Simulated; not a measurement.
**MgCdO: from a guess to a relaxed structure**

The task: take a trial cell of MgCdO to zero force and stress.

Computed with an electronic-structure code (DFT PBE, scalar-relativistic, plane waves, PAW, unless a step's input says otherwise).

**1. The structure to begin with**

Symmetry: P4mm, No. 99, tetragonal system. The conventional cell has a = 3.319 Å, b = 3.319 Å, c = 4.418 Å, α = 90.00°, β = 90.00°, γ = 90.00°. Around Mg (site symmetry 4mm) lie 1 O at 1.58 Å. Cd (site symmetry 4mm) has 4 Mg at 2.38 Å and 4 O at 2.63 Å as nearest neighbours. O (site symmetry 4mm) is surrounded by 1 Mg at 1.58 Å.

Structure file:

```cif
data_structure
_symmetry_space_group_name_H-M 'P 1'
_symmetry_Int_Tables_number 1
_cell_length_a 3.3193
_cell_length_b 3.3193
_cell_length_c 4.4185
_cell_angle_alpha 90.000
_cell_angle_beta 90.000
_cell_angle_gamma 90.000
_cell_volume 48.68
loop_
_atom_site_label
_atom_site_type_symbol
_atom_site_fract_x
_atom_site_fract_y
_atom_site_fract_z
_atom_site_occupancy
Mg1 Mg 0.00000 0.00000 0.33228 1
Cd1 Cd 0.50000 0.50000 0.24474 1
O1 O 0.00000 0.00000 0.97517 1
```

A structure generator made this guess: random cell by space group and Wyckoff sites (P4mm, No. 99). Its size is a rough estimate.

**2. The guess as it stands, on a coarse mesh**

The input, input.yaml:

```yaml
crystal:
  lattice:
    - [3.31932265, 0.0, 0.0]
    - [0.0, 3.31932265, 0.0]
    - [0.0, 0.0, 4.41846168]
  atoms:
    - { symbol: Mg, position: [0.0, 0.0, 0.33228252] }
    - { symbol: Cd, position: [0.5, 0.5, 0.244744] }
    - { symbol: O, position: [0.0, 0.0, 0.9751651] }
basis:
  ecutwfc: 420
kpoints:
  mp_grid: { grid: [6, 6, 4] }
hamiltonian:
  xc: pbe
scf:
  occupations: { method: gaussian, width: 0.1 }
  lower_state_search: "off"
output:
  forces: true
  stress: true
  eigenvalues: true
```

The run is started by

```
$ dft run input.yaml --threads 1 --pin off --max-ram 2560MiB --backend cpu --events-out ev --progress --plain --runs-dir out
```

What it wrote, shortened:

```text
[...]
SCF converged after 6 iterations
Free energy (F): -10741.412848 eV
[...]
E sigma→0 (E₀):  -10741.411409 eV
Entropy (-TS):   -0.002877 eV (-0.959 meV/atom)
Fermi energy:    9.050720 eV
[...]
--- Forces (eV/Å), atoms counted from 1 ---
  atom   1  Mg     0.00000000     0.00000000    11.75883209
  atom   2  Cd     0.00000000     0.00000000    -3.03238712
  atom   3  O     -0.00000000     0.00000000    -8.72668166
[...]
--- Stress (GPa, compression-positive) ---
       36.274462       0.000000       0.000000
        0.000000      36.274462       0.000000
        0.000000       0.000000      37.121813
  P = ⅓ Tr σ = 36.5569 GPa (365.569 kbar)
--- Band table (eV; the first three rows and the last of 30) ---
  k-point 0: bands = ["-94.1262", "-65.7756", "-55.2649", "-55.2649", "-55.0237", "-32.5699", "-32.5699", "-32.5200", "-8.0349", "-0.8379", "-0.3523", "-0.3060", "0.1430", "0.1430", "3.4775", "6.6047", "7.2014", "7.2014", "12.6984", "16.5983", "16.7192", "16.7192"]
[...]
```

It took 1.3 s on 1 thread of Intel Xeon 6975P-C (Granite Rapids), shared host; peak memory 0.38 GiB.

The probe gives pressure 36.6 GPa, largest force 11.76 eV/Å, gap on this mesh none (metal). A cheap, loose relaxation comes first.

**3. Spin check on a coarse mesh**

input.yaml: that of step 2 with these lines changed.

```diff
@@ -8,3 +8,3 @@
     - { symbol: Cd, position: [0.5, 0.5, 0.244744] }
-    - { symbol: O, position: [0.0, 0.0, 0.9751651] }
+    - { symbol: O, position: [0.0, 0.0, 0.9751651], spin: 1.0 }
 basis:
@@ -22 +22,4 @@
   eigenvalues: true
+  populations: true
+magnetization:
+  spin_polarized: true
```

The run is started by

```
$ dft run input.yaml --threads 1 --pin off --max-ram 2560MiB --backend cpu --events-out ev --progress --plain --runs-dir out
```

What it wrote, shortened:

```text
[...]
SCF converged after 17 iterations
Magnetization: 0.0000 μB (18.0000 up, 18.0000 down)
Absolute magnetization: 0.0000 μB (∫|ρ↑−ρ↓|, with the PAW one-centre terms)
Spin contamination: 0.0000 ħ² per cell (⟨S²⟩ above its minimum at these occupations)
Per-site moments (μB) at R_I (Å): [(2.5789699485723683e-8, 0.6508877246563173), (-1.4984128321146158e-7, 0.9812433023252201), (2.40026455699284e-7, 0.6508877246563173)]
[...]
       36.274158       0.000000       0.000000
        0.000000      36.274158       0.000000
        0.000000       0.000000      37.122433
  P = ⅓ Tr σ = 36.5569 GPa (365.569 kbar)
--- Band table (eV; the first three rows and the last of 60) ---
[... band rows left out ...]
[...]
--- Löwdin populations: 3 sites ---
  site symbol       q [e]    m [muB]
     0     Mg      8.8203     0.0000
     1     Cd     19.3387    -0.0000
     2      O      7.3081     0.0000
  spilling = 0.014803 (of n_electrons = 36.000000)
```

It took 5.3 s on 1 thread of Intel Xeon 6975P-C (Granite Rapids), shared host; peak memory 0.36 GiB.

By site:

| atom | Löwdin electrons |
| --- | --- |
| Mg1 | 8.82 |
| Cd2 | 19.34 |
| O3 | 7.31 |

The Löwdin counts miss 0.53 of the 36 electrons, which the atomic orbitals do not span, so they are no charges.

The same cell is solved with trial moments on O. The largest site moment that stays is 0.00 μB and the cell's total 0.00 μB. The workflow keeps spin only above 0.25 μB on a site, so the next run goes without spin.

**4. A loose first relaxation**

input.yaml: that of step 3 with these lines changed.

```diff
@@ -8,3 +8,3 @@
     - { symbol: Cd, position: [0.5, 0.5, 0.244744] }
-    - { symbol: O, position: [0.0, 0.0, 0.9751651], spin: 1.0 }
+    - { symbol: O, position: [0.0, 0.0, 0.9751651] }
 basis:
@@ -22,4 +22,6 @@
   eigenvalues: true
-  populations: true
-magnetization:
-  spin_polarized: true
+relax:
+  adjacent_minimum: "off"
+  f_tol: 0.04
+  max_steps: 70
+  cell: { stress_tol: 0.4 }
```

The run is started by

```
$ dft run input.yaml --threads 1 --pin off --max-ram 2560MiB --backend cpu --events-out ev --progress --plain --runs-dir out
```

What it wrote:

```text
Warning: RAYON_NUM_THREADS=1 ignored (pool sized by the plan → 1); use --threads N
Engine: dft, x86_64-unknown-linux-gnu
Pseudopotentials: kind: paw
Pseudopotential: Mg, paw, valence charge 10, recommended cutoff 420 eV (normal), Mg.paw
Pseudopotential: Cd, paw, valence charge 20, recommended cutoff 420 eV (normal), Cd.paw
Pseudopotential: O, paw, valence charge 6, recommended cutoff 420 eV (normal), O.paw
Functional definition: PBE
  parameter kappa = 0.804
  parameter beta = 0.06672455060314922
  exchange = pbe_x(kappa = kappa, mu = beta*pi^2/3)
  correlation = pbe_c(beta = beta)
Crystal: 3 atoms, lattice volume = 48.682 Å³
Basis set: ecut = 420 eV, 959 PW (Γ), exchange–correlation on 48×48×60 points (8 copies of the dense FFT grid, shifted against one another)
Bands: 22, of which v1, the nominal top of the filled ones, is band 18 counted from 1 (17 counted from 0)
Symmetry: 8 space group operations
Space group: P4mm (ITA 99), of the structure as read, at distance tolerance 3.7e-5 Å
k-points: 30 of 144 (time reversal used)
Non-local potential: Mg, projectors of the file, l = 0: 3, l = 1: 2, l = 2: 1
Non-local potential: Cd, projectors of the file, l = 0: 3, l = 1: 2, l = 2: 2, l = 3: 1
Non-local potential: O, projectors of the file, l = 0: 2, l = 1: 2, l = 2: 1
PAW form: soft (Blöchl's): semilocal exchange-correlation on the pseudo side does not see the compensation charge
PAW one-centre angular grid: Mg, 110 points (default); XC on 64 Gauss nodes
PAW one-centre angular grid: Cd, 590 points (default); XC on 64 Gauss nodes
PAW one-centre angular grid: O, 110 points (default); XC on 64 Gauss nodes
Initial density: superposition of atomic densities (neutral atoms: chi_scale 0, normalization atom), corrected by the library's trained network
Initial wavefunctions: pseudopotential atomic-orbital guess
Functional: x = pbe(κ = 0.804, μ = 0.2195149727645171), c = pbe(β = 0.06672455060314922)
SCF iter   1: F=—  HF=-10741.414255 eV  |F-HF|=—  |Δ(HF+E_count)|=         —  Δρ=5.44e-3  dr2=1.99e-2  ethr=1.77e-3  ⟨swp⟩=5.6  Hψ=2865  notcnv=0
preconditioner: auto → LDOS  [insulator: Δε(μ)=0.119 eV  Ē_g=12.679 eV  σ=0.100 eV  W_gap=0.58  n_scr=14 (ndim 8)  ℏωp=23.8 eV  f_vac=0.136  D(μ)=0.58/eV (n_scr^D=2)  ε∞_Penn≈4.5  β→1.0]
SCF iter   2: F=—  HF=-10741.414009 eV  |F-HF|=—  |Δ(HF+E_count)|=   2.46e-4  Δρ=3.18e-3  dr2=5.41e-3  ethr=5.53e-5  ⟨swp⟩=2.0  Hψ=1317  notcnv=0
SCF iter   3: F=—  HF=-10741.412764 eV  |F-HF|=—  |Δ(HF+E_count)|=   1.24e-3  Δρ=7.02e-4  dr2=2.19e-4  ethr=1.50e-5  ⟨swp⟩=2.0  Hψ=927  notcnv=0
SCF iter   4: F=—  HF=-10741.412733 eV  |F-HF|=—  |Δ(HF+E_count)|=   3.11e-5  Δρ=1.44e-4  dr2=7.72e-6  ethr=6.09e-7  ⟨swp⟩=2.0  Hψ=952  notcnv=0
SCF iter   5: F=—  HF=-10741.412848 eV  |F-HF|=—  |Δ(HF+E_count)|=   1.15e-4  Δρ=5.74e-5  dr2=1.32e-6  ethr=2.14e-8  ⟨swp⟩=2.0  Hψ=974  notcnv=0
SCF iter   6: F=-10741.412848 eV  HF=-10741.412848 eV  |F-HF|=1.20e-8  |Δ(HF+E_count)|=   1.13e-7  Δρ=9.33e-6  dr2=2.85e-8  ethr=2.78e-10  ⟨swp⟩=3.6  Hψ=3037  notcnv=0
SCF 1 converged in 6 iterations: F = -10741.412848 eV  dr2 = 2.85e-8
relax step   1: F+E_penalty+E_count = -10741.41284766 eV  Δ(F+E_penalty+E_count) = +0.000e0 eV  max|allowed force component| = 1.176e1 eV/Å  Δτ_max = 0.0000 Å  P = +36.557 GPa  Ω = 48.682 Å³  (6 SCF iters, dr2 threshold 1.00e-7 eV, accepted)
Crystal: 3 atoms, lattice volume = 51.450 Å³
Basis set: ecut = 420 eV, 987 PW (Γ), exchange–correlation on 48×48×60 points (8 copies of the dense FFT grid, shifted against one another)
Initial density: handed on by an earlier stage of this run
Initial wavefunctions: those handed on with the density
iter 1 solved again at ethr=5.23e-4 eV; its pass at ethr=3.10e-3 eV (dr2=1.88e-1 eV) is discarded
SCF iter   1: F=—  HF=-10743.756902 eV  |F-HF|=—  |Δ(HF+E_count)|=         —  Δρ=2.15e-2  dr2=1.90e-1  ethr=5.23e-4  ⟨swp⟩=1.0  Hψ=4061  notcnv=0
preconditioner: auto → Resta (q_TF=auto, 2.571 Å⁻¹)  ε∞=4.6  [insulator: Δε(μ)=0.288 eV  Ē_g=12.282 eV  σ=0.100 eV  W_gap=0.62  n_scr=18 (ndim 8)  ℏωp=23.2 eV  f_vac=0.100  D(μ)=0.44/eV (n_scr^D=0)  ε∞_Penn≈4.6]
SCF iter   2: F=—  HF=-10743.720427 eV  |F-HF|=—  |Δ(HF+E_count)|=   3.65e-2  Δρ=1.08e-2  dr2=4.15e-2  ethr=5.23e-4  ⟨swp⟩=2.0  Hψ=1061  notcnv=0
SCF iter   3: F=—  HF=-10743.714829 eV  |F-HF|=—  |Δ(HF+E_count)|=   5.60e-3  Δρ=5.42e-3  dr2=9.27e-3  ethr=1.15e-4  ⟨swp⟩=2.0  Hψ=1156  notcnv=0
SCF iter   4: F=—  HF=-10743.713968 eV  |F-HF|=—  |Δ(HF+E_count)|=   8.61e-4  Δρ=1.24e-3  dr2=5.69e-4  ethr=2.57e-5  ⟨swp⟩=2.5  Hψ=950  notcnv=0
SCF iter   5: F=—  HF=-10743.714070 eV  |F-HF|=—  |Δ(HF+E_count)|=   1.02e-4  Δρ=3.34e-4  dr2=4.89e-5  ethr=1.58e-6  ⟨swp⟩=2.5  Hψ=969  notcnv=0
SCF iter   6: F=—  HF=-10743.713968 eV  |F-HF|=—  |Δ(HF+E_count)|=   1.03e-4  Δρ=7.89e-5  dr2=2.65e-6  ethr=1.36e-7  ⟨swp⟩=2.0  Hψ=883  notcnv=0
SCF iter   7: F=-10743.713969 eV  HF=-10743.713969 eV  |F-HF|=2.11e-8  |Δ(HF+E_count)|=   1.39e-6  Δρ=2.02e-5  dr2=2.01e-7  ethr=8.33e-10  ⟨swp⟩=6.7  Hψ=3001  notcnv=0
SCF 2 converged in 7 iterations: F = -10743.713969 eV  dr2 = 2.01e-7
relax step   2: F+E_penalty+E_count = -10743.71396919 eV  Δ(F+E_penalty+E_count) = -2.301e0 eV  max|allowed force component| = 7.770e0 eV/Å  Δτ_max = 0.1561 Å  P = +16.379 GPa  Ω = 51.450 Å³  energy of the carried Pulay correction = -4.500e-3 eV  (7 SCF iters, dr2 threshold 3.00e-7 eV, accepted)
Crystal: 3 atoms, lattice volume = 51.204 Å³
Basis set: ecut = 420 eV, 985 PW (Γ), exchange–correlation on 48×48×60 points (8 copies of the dense FFT grid, shifted against one another)
iter 1 solved again at ethr=5.93e-4 eV; its pass at ethr=3.10e-3 eV (dr2=2.13e-1 eV) is discarded
SCF iter   1: F=—  HF=-10745.184736 eV  |F-HF|=—  |Δ(HF+E_count)|=         —  Δρ=2.23e-2  dr2=2.18e-1  ethr=5.93e-4  ⟨swp⟩=1.0  Hψ=3582  notcnv=0
preconditioner: auto → Resta (q_TF=auto, 2.573 Å⁻¹)  ε∞=4.6  [insulator: Δε(μ)=0.106 eV  Ē_g=12.153 eV  σ=0.100 eV  W_gap=0.51  n_scr=18 (ndim 8)  ℏωp=23.2 eV  f_vac=0.025  D(μ)=0.52/eV (n_scr^D=0)  ε∞_Penn≈4.6]
SCF iter   2: F=—  HF=-10745.143960 eV  |F-HF|=—  |Δ(HF+E_count)|=   4.08e-2  Δρ=1.17e-2  dr2=4.21e-2  ethr=5.93e-4  ⟨swp⟩=2.2  Hψ=1071  notcnv=0
SCF iter   3: F=—  HF=-10745.137482 eV  |F-HF|=—  |Δ(HF+E_count)|=   6.48e-3  Δρ=5.29e-3  dr2=8.53e-3  ethr=1.17e-4  ⟨swp⟩=2.0  Hψ=1187  notcnv=0
SCF iter   4: F=—  HF=-10745.136899 eV  |F-HF|=—  |Δ(HF+E_count)|=   5.83e-4  Δρ=1.98e-3  dr2=1.39e-3  ethr=2.37e-5  ⟨swp⟩=2.4  Hψ=979  notcnv=0
SCF iter   5: F=—  HF=-10745.136811 eV  |F-HF|=—  |Δ(HF+E_count)|=   8.88e-5  Δρ=4.62e-4  dr2=8.65e-5  ethr=3.87e-6  ⟨swp⟩=2.0  Hψ=965  notcnv=0
SCF iter   6: F=—  HF=-10745.136800 eV  |F-HF|=—  |Δ(HF+E_count)|=   1.08e-5  Δρ=8.90e-5  dr2=4.40e-6  ethr=2.40e-7  ⟨swp⟩=2.0  Hψ=990  notcnv=0
SCF iter   7: F=-10745.136803 eV  HF=-10745.136803 eV  |F-HF|=1.37e-7  |Δ(HF+E_count)|=   3.00e-6  Δρ=1.68e-5  dr2=1.67e-7  ethr=8.33e-10  ⟨swp⟩=3.3  Hψ=2984  notcnv=0
SCF 3 converged in 7 iterations: F = -10745.136803 eV  dr2 = 1.67e-7
relax step   3: F+E_penalty+E_count = -10745.13680287 eV  Δ(F+E_penalty+E_count) = -1.423e0 eV  max|allowed force component| = 4.289e0 eV/Å  Δτ_max = 0.1946 Å  P = +5.643 GPa  Ω = 51.204 Å³  energy of the carried Pulay correction = -4.110e-3 eV  (7 SCF iters, dr2 threshold 3.00e-7 eV, accepted)
[... from here on, the SCF cycles and remarks between the steps are left out ...]
relax step   4: F+E_penalty+E_count = -10745.89775732 eV  Δ(F+E_penalty+E_count) = -7.610e-1 eV  max|allowed force component| = 1.696e0 eV/Å  Δτ_max = 0.1907 Å  P = +3.609 GPa  Ω = 49.229 Å³  energy of the carried Pulay correction = -9.090e-4 eV  (6 SCF iters, dr2 threshold 3.00e-7 eV, accepted)
relax step   5: F+E_penalty+E_count = -10746.06897274 eV  Δ(F+E_penalty+E_count) = -1.712e-1 eV  max|allowed force component| = 3.112e-1 eV/Å  Δτ_max = 0.2000 Å  P = -0.689 GPa  Ω = 51.735 Å³  energy of the carried Pulay correction = -4.950e-3 eV  (8 SCF iters, dr2 threshold 3.00e-7 eV, accepted)
relax step   6: F+E_penalty+E_count = -10746.08570573 eV  Δ(F+E_penalty+E_count) = -1.673e-2 eV  max|allowed force component| = 3.993e-2 eV/Å  Δτ_max = 0.1600 Å  P = -0.263 GPa  Ω = 51.479 Å³  energy of the carried Pulay correction = -4.546e-3 eV  (7 SCF iters, dr2 threshold 3.00e-7 eV, accepted)
relax step   7: F+E_penalty+E_count = -10746.08639211 eV  Δ(F+E_penalty+E_count) = -6.864e-4 eV  max|allowed force component| = 1.258e-2 eV/Å  Δτ_max = 0.0237 Å  P = +0.059 GPa  Ω = 51.295 Å³  energy of the carried Pulay correction = -4.254e-3 eV  (6 SCF iters, dr2 threshold 3.00e-7 eV, accepted)
relax step   8: F+E_penalty+E_count = -10746.12382983 eV  Δ(F+E_penalty+E_count) = -3.744e-2 eV  max|allowed force component| = 1.243e-2 eV/Å  Δτ_max = 0.0000 Å  P = +1.018 GPa  Ω = 51.295 Å³  stress off target by 1.47e0 GPa  SCF on the basis re-selected at this cell (its energy is not comparable with the rows above)  (6 SCF iters)
relax step   9: F+E_penalty+E_count = -10746.12900006 eV  Δ(F+E_penalty+E_count) = -5.170e-3 eV  max|allowed force component| = 6.629e-3 eV/Å  Δτ_max = 0.0375 Å  P = +0.344 GPa  Ω = 52.130 Å³  energy of the carried Pulay correction = -1.484e-3 eV  (7 SCF iters, dr2 threshold 3.00e-7 eV, accepted)
relax step  10: F+E_penalty+E_count = -10746.12968672 eV  Δ(F+E_penalty+E_count) = -6.867e-4 eV  max|allowed force component| = 1.382e-1 eV/Å  Δτ_max = 0.0872 Å  P = +0.263 GPa  Ω = 53.118 Å³  energy of the carried Pulay correction = -3.489e-3 eV  (7 SCF iters, dr2 threshold 3.00e-7 eV, accepted)
relax step  11: F+E_penalty+E_count = -10746.13078716 eV  Δ(F+E_penalty+E_count) = -1.100e-3 eV  max|allowed force component| = 2.309e-3 eV/Å  Δτ_max = 0.0046 Å  P = -0.009 GPa  Ω = 53.081 Å³  energy of the carried Pulay correction = -3.404e-3 eV  (5 SCF iters, dr2 threshold 3.00e-7 eV, accepted)
Basis set: ecut = 420 eV, 1021 PW (Γ), exchange–correlation on 54×54×54 points (8 copies of the dense FFT grid, shifted against one another)
iter 1 solved again at ethr=9.49e-8 eV; its pass at ethr=3.10e-3 eV (dr2=3.42e-5 eV) is discarded
SCF iter   1: F=—  HF=-10746.134524 eV  |F-HF|=—  |Δ(HF+E_count)|=         —  Δρ=2.68e-4  dr2=5.66e-6  ethr=9.49e-8  ⟨swp⟩=3.0  Hψ=4468  notcnv=0
preconditioner: auto → Kerker (q_TF=auto, 2.557 Å⁻¹)  [metal: Δε(μ)=0.076 eV  Ē_g=11.774 eV  σ=0.100 eV  W_gap=0.41  n_scr=18 (ndim 8)  ℏωp=22.8 eV  f_vac=0.000  D(μ)=0.58/eV (n_scr^D=0)]
SCF iter   2: F=—  HF=-10746.134648 eV  |F-HF|=—  |Δ(HF+E_count)|=   1.24e-4  Δρ=1.33e-4  dr2=1.86e-6  ethr=1.57e-8  ⟨swp⟩=2.0  Hψ=1167  notcnv=0
SCF iter   3: F=—  HF=-10746.134661 eV  |F-HF|=—  |Δ(HF+E_count)|=   1.27e-5  Δρ=5.93e-5  dr2=2.93e-7  ethr=5.18e-9  ⟨swp⟩=2.0  Hψ=715  notcnv=0
SCF iter   4: F=—  HF=-10746.134663 eV  |F-HF|=—  |Δ(HF+E_count)|=   2.20e-6  Δρ=4.40e-6  dr2=1.86e-8  ethr=8.14e-10  ⟨swp⟩=2.0  Hψ=958  notcnv=0
SCF iter   5: F=—  HF=-10746.134663 eV  |F-HF|=—  |Δ(HF+E_count)|=  3.18e-10  Δρ=2.36e-6  dr2=5.84e-9  ethr=5.16e-11  ⟨swp⟩=2.3  Hψ=965  notcnv=0
SCF iter   6: F=-10746.134663 eV  HF=-10746.134663 eV  |F-HF|=7.82e-11  |Δ(HF+E_count)|=   1.43e-9  Δρ=7.04e-7  dr2=2.45e-10  ethr=5.33e-12  ⟨swp⟩=4.0  Hψ=2156  notcnv=0
SCF 12 converged in 6 iterations: F = -10746.134663 eV  dr2 = 2.45e-10
relax step  12: F+E_penalty+E_count = -10746.13466282 eV  Δ(F+E_penalty+E_count) = -3.876e-3 eV  max|allowed force component| = 2.336e-3 eV/Å  Δτ_max = 0.0000 Å  P = +0.017 GPa  Ω = 53.081 Å³  stress off target by 3.49e-2 GPa  SCF on the basis re-selected at this cell (its energy is not comparable with the rows above)  (6 SCF iters)
basis re-selected at this cell: Δ(F+E_penalty+E_count) = -3.876e-3 eV, ΔP = +0.026 GPa vs the last step (what re-selecting the basis moved, of the pressure what is left beyond the Pulay correction that the steps carried, after the strain that the cell walked since its last selection, with what the two solves' SCF thresholds leave and, on support functions, any second-order correction that the steps lacked; it is no measure of the basis error at this ecutwfc). The dense FFT grid was sized anew with the basis: this SCF ran on 27×27×27 points, the steps before it on 25×25×27, so part of this shift can come from that change (see relax.cell in the input reference). This SCF's stress stands 3.49e-2 GPa from its target on what of the cell is left free (relax.cell.stress_tol is 4.00e-1 GPa) and its largest allowed force component is 2.34e-3 eV/Å (relax.f_tol is 4.00e-2 eV/Å): within both
SCF converged after 6 iterations
Free energy (F): -10746.134663 eV
Harris-Foulkes:  -10746.134663 eV  (|F-HF|=7.82e-11)
Internal energy: -10746.131745 eV  (E = F + TS)
E sigma→0 (E₀):  -10746.133204 eV
Entropy (-TS):   -0.002917 eV (-0.972 meV/atom)
Fermi energy:    8.853166 eV
--- Per-component energies (eV) ---
  E_band       = -815.094162
  E_kinetic    = 755.601168
  E_local      = -5304.003689  (includes V_loc(G=0)·N_el)
  E_nonlocal   = 176.437214
  E_hartree    = 2256.502981
  E_xc         = -279.389038
  E_vxc        = -352.974951  (∫ρ·V_xc dr)
  E_paw        = -4533.210872  (= ΣΔE_a)
  E_vpaw       = -603.162603  (= ΣTr[D̂ρ^β])
  E_aug_tail   = 0.002419  (compensation charges beyond the density's cutoff)
  E_ewald      = -3818.071928
  E_smearing   = -0.002917  (= −TS)
  E_closure    = 0.000000  (closes the sum)
  Σ components = -10746.134663   (vs F -10746.134663, Δ=0.00e0)
--- Forces (eV/Å), atoms counted from 1 ---
  atom   1  Mg     0.00000000    -0.00000000     0.00226148
  atom   2  Cd    -0.00000000    -0.00000000     0.00007356
  atom   3  O     -0.00000000     0.00000000    -0.00233695
  max |Σ_I F_I| component: 1.91e-6 eV/Å
--- Stress (GPa, compression-positive) ---
        0.034871      -0.000000      -0.000000
       -0.000000       0.034871      -0.000000
       -0.000000      -0.000000      -0.018625
  P = ⅓ Tr σ = 0.0170 GPa (0.170 kbar)
--- Band table (eV; the first three rows and the last of 30) ---
  k-point 0: bands = ["-93.4598", "-66.4778", "-54.5284", "-54.5189", "-54.5189", "-33.2986", "-33.2986", "-33.1149", "-9.3033", "0.4484", "0.5028", "0.7025", "0.7025", "0.7363", "4.2863", "4.7283", "5.4954", "5.4954", "14.3115", "14.6256", "15.0030", "15.1834"]
  k-point 1: bands = ["-93.4598", "-66.4778", "-54.5290", "-54.5188", "-54.5188", "-33.2984", "-33.2984", "-33.1189", "-9.1975", "0.4627", "0.6532", "0.6532", "0.6552", "0.7416", "3.5248", "5.5537", "5.5537", "5.6533", "10.9054", "15.0508", "15.5490", "15.5490"]
  k-point 2: bands = ["-93.4598", "-66.4777", "-54.5296", "-54.5188", "-54.5188", "-33.2982", "-33.2982", "-33.1229", "-9.0882", "0.4771", "0.6051", "0.6051", "0.7469", "0.8172", "3.0111", "5.6107", "5.6107", "7.2991", "8.1272", "15.7930", "16.0693", "16.0693"]
  k-point 29: bands = ["-93.4597", "-66.4776", "-54.5294", "-54.5200", "-54.5200", "-33.3003", "-33.3003", "-33.1224", "-8.9583", "0.4595", "0.4595", "0.8479", "0.8558", "0.8611", "4.0754", "4.6461", "4.6461", "9.5482", "10.1439", "11.4865", "11.4865", "14.9354"]
--- Relaxed structure (10 steps of the walk, 10 accepted, 2 SCFs on fresh bases) ---
  F+E_penalty+E_count = -10746.13466282 eV   max|allowed force component| = 2.336e-3 eV/Å   (the final SCF, on the basis selected at the relaxed cell)
  cell:  # Å, volume = 53.0808 Å³
    - [3.751583078421225, 0.0, 8.753934286782459e-33]
    - [0.0, 3.751583078421225, 0.0]
    - [1.1652655458301538e-32, 0.0, 3.7714476248873026]
  atoms:
    - { symbol: Mg, position: [8.773376008130854e-33, 0.0, 0.5181682483957003] }
    - { symbol: Cd, position: [0.5, 0.5, 0.015739299054600385] }
    - { symbol: O, position: [-9.644911431368984e-33, 0.0, 1.018284072549699] }
```

It took 23 s on 1 thread of Intel Xeon 6975P-C (Granite Rapids), shared host; peak memory 0.39 GiB.

Step by step:

```csv
step,energy from step 1 (eV/cell),largest force component (eV/Å),pressure (GPa),volume (Å³)
1,0.0000,11.7589,36.56,48.68
2,-2.3011,7.7702,16.38,51.45
3,-3.7240,4.2888,5.64,51.20
4,-4.4849,1.6962,3.61,49.23
5,-4.6561,0.3112,-0.69,51.74
6,-4.6729,0.0399,-0.26,51.48
7,-4.6735,0.0126,0.06,51.29
8,-4.7110,0.0124,1.02,51.29
9,-4.7162,0.0066,0.34,52.13
10,-4.7168,0.1382,0.26,53.12
11,-4.7179,0.0023,-0.01,53.08
12,-4.7218,0.0023,0.02,53.08
```

Step 1 is the start. Steps 8, 12 each repeat the geometry before them on a plane-wave basis chosen anew, so the energy can jump there without any move.

|  | before | after | change |
| --- | --- | --- | --- |
| a (Å) | 3.319 | 3.752 | +13.0 % |
| b (Å) | 3.319 | 3.752 | +13.0 % |
| c (Å) | 4.418 | 3.771 | -14.6 % |
| volume (Å³/atom) | 16.23 | 17.69 | +9.0 % |
| shortest distance (Å) | 1.578 | 1.885 | +19.5 % |
| space group (0.01 Å) | P4mm | P4mm | same |

The run keeps the 8 symmetry operations of the start, so it could not have lowered the symmetry.

[end of part 1 of 3]
